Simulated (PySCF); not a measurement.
**C7H8 (spiro[2.4]hepta-4,6-diene): SCS-MP2/6-31G(d) (spherical functions)**

Aim: the energy change on altering one bond length of C7H8 (spiro[2.4]hepta-4,6-diene) at SCS-MP2/6-31G* (spherical functions), from 2 runs. The job is set up through a Python script.

Program for the calculation: PySCF 2.14.0.

2 further runs of the same task are left out: 2 set aside as unsound or not needed.

### Step 1. The system as given

The species is C7H8 (15 atoms), meant as a singlet with charge 0. As SMILES, `C1=CC2(C=C1)CC2`. The shape is that of a GFN2-xTB optimisation.

Bond lengths: C1–C2 1.344 Å, C2–C3 1.470 Å, C3–C4 1.470 Å, C1–C5 1.445 Å, C4–C5 1.344 Å, C3–C6 1.519 Å, C3–C7 1.519 Å, C6–C7 1.480 Å, C1–H8 1.075 Å, C2–H9 1.074 Å, C4–H10 1.074 Å, C5–H11 1.075 Å, C6–H12 1.079 Å, C6–H13 1.079 Å, C7–H14 1.079 Å, C7–H15 1.079 Å. Some angles: C1–C2–C3 108.6°, C2–C1–C5 109.1°, C2–C3–C4 104.6°, C2–C3–C6 122.3°, C2–C3–C7 122.3°, C4–C3–C6 122.3°, C4–C3–C7 122.3°, C6–C3–C7 58.3°, C3–C4–C5 108.6°, C1–C5–C4 109.1°.

### Step 2. The energy at SCS-MP2/6-31G(d) (spherical functions)

job.py reads:

```python
# C1=CC2(C=C1)CC2
from pyscf import gto, mp

molecule = gto.M(
    atom=[
    ('C', (-0.372350, -1.974850, 0.136570)),
    ('C', (-0.442120, -0.861860, 0.886980)),
    ('C', (0.018160, 0.277340, 0.079870)),
    ('C', (0.361270, -0.308060, -1.224280)),
    ('C', (0.127020, -1.630640, -1.175380)),
    ('C', (0.798110, 1.434470, 0.679750)),
    ('C', (-0.587480, 1.663870, 0.212650)),
    ('H', (-0.637420, -2.972370, 0.437810)),
    ('H', (-0.770570, -0.772140, 1.905920)),
    ('H', (0.735820, 0.265650, -2.051790)),
    ('H', (0.278290, -2.341480, -1.967880)),
    ('H', (1.617080, 1.824630, 0.095360)),
    ('H', (0.990550, 1.394110, 1.740730)),
    ('H', (-1.371210, 1.785070, 0.944470)),
    ('H', (-0.745130, 2.216260, -0.700760)),
],
    verbose=3,
    max_memory=1860,
    basis='6-31g*',
)

mf = molecule.RHF()
mf.conv_tol = 1e-10
mf.kernel()
if not mf.converged:
    mf = mf.newton().run(mf.mo_coeff, mf.mo_occ)

pt = mp.MP2(mf, frozen=7).run()
e_final = mf.e_tot + 1.2 * pt.e_corr_os + pt.e_corr_ss / 3
print('E = %.10f Eh' % e_final)
```

Started as:

```
$ OMP_NUM_THREADS=1 python job.py
```

Output:

```text
converged SCF energy = -269.661120186435
E(RMP2) = -270.546824796137  E_corr = -0.8857046097016
E(SCS-RMP2) = -270.525552274052  E_corr = -0.864432087616483
E = -270.5255522741 Eh
```

It took 5.7 s on 1 thread of Intel Xeon at 2.70GHz, shared host; peak memory 0.38 GiB.

### Step 3. The distorted shape

run.py reads:

```python
from pyscf import gto, mp

molecule = gto.Mole()
molecule.atom = '''
C     -1.046664    -2.120001     2.055179
C     -1.178511    -0.016754     3.473249
C     -0.308708     2.136022     1.948032
C      0.339676     1.029776    -0.516455
C     -0.102992    -1.469538    -0.424047
C      1.165184     4.322680     3.081641
C     -1.453201     4.756184     2.198950
H     -1.547574    -4.005040     2.624440
H     -1.799191     0.152792     5.398766
H      1.047473     2.113931    -2.080222
H      0.525892    -4.424756    -3.718754
H      2.712813     5.059976     1.977304
H      1.528843     4.246411     5.086602
H     -2.934236     4.985218     3.581889
H     -1.751117     5.800049     0.472855
'''
molecule.basis = '6-31g*'
molecule.max_memory = 1860
molecule.spin = 0
molecule.unit = 'bohr'
molecule.verbose = 3
molecule.build()

calc0 = molecule.RHF()
calc0.conv_tol = 1e-10
calc0.kernel()
if not calc0.converged:
    calc0 = calc0.newton().run(calc0.mo_coeff, calc0.mo_occ)

pt = mp.MP2(calc0, frozen=7).run()
energy = calc0.e_tot + 1.2 * pt.e_corr_os + pt.e_corr_ss / 3
print('Final energy', energy)
```

Started as:

```
$ OMP_NUM_THREADS=1 python run.py
```

Output:

```text
converged SCF energy = -269.438405001355
E(RMP2) = -270.3609057129  E_corr = -0.92250071154543
E(SCS-RMP2) = -270.343086501346  E_corr = -0.90468149999126
Final energy -270.3430865013459
```

Wall time 6 s (1 thread of Intel Xeon at 2.70GHz, shared host); peak memory 0.38 GiB.

### Step 4. Results

Level: SCS-MP2/6-31G* (spherical functions), 7 core orbitals frozen.

| quantity | value |
| --- | --- |
| first shape: total energy | -270.52555 Eh |
| first shape: dipole moment (Hartree–Fock density) | 0.87 D |
| first shape: HOMO energy (Hartree–Fock orbitals) | -7.99 eV |
| first shape: LUMO energy (Hartree–Fock orbitals) | 3.64 eV |
| first shape: HOMO–LUMO gap (Hartree–Fock orbitals) | 11.63 eV |
| first shape: correlation energy (7 core orbitals frozen) | -864.4 mEh |
| distorted shape: total energy | -270.34309 Eh |
| distorted shape: dipole moment (Hartree–Fock density) | 3.21 D |
| distorted shape: HOMO energy (Hartree–Fock orbitals) | -8.55 eV |
| distorted shape: LUMO energy (Hartree–Fock orbitals) | 0.79 eV |
| distorted shape: HOMO–LUMO gap (Hartree–Fock orbitals) | 9.33 eV |
| distorted shape: correlation energy (7 core orbitals frozen) | -904.7 mEh |
| energy change with the C5–H11 bond stretched from 1.075 to 2.366 Å | 4.965 eV |

**Reading.** One bond (distorted shape) is far stretched, which a spin-restricted single reference describes badly; perturbation theory on it can break down and give far too much correlation. With the C5–H11 bond stretched from 1.075 to 2.366 Å the energy rises by 4.97 eV (479 kJ/mol). The first shape isn't relaxed at this level, so the change isn't measured from a minimum. A restricted reference can't describe the breaking bond well at this length. Mulliken charges (first shape) of the mean-field density run from -0.35 on C6 to +0.20 on H12. Mulliken charges (distorted shape) of the mean-field density run from -0.35 on C6 to +0.21 on H8.
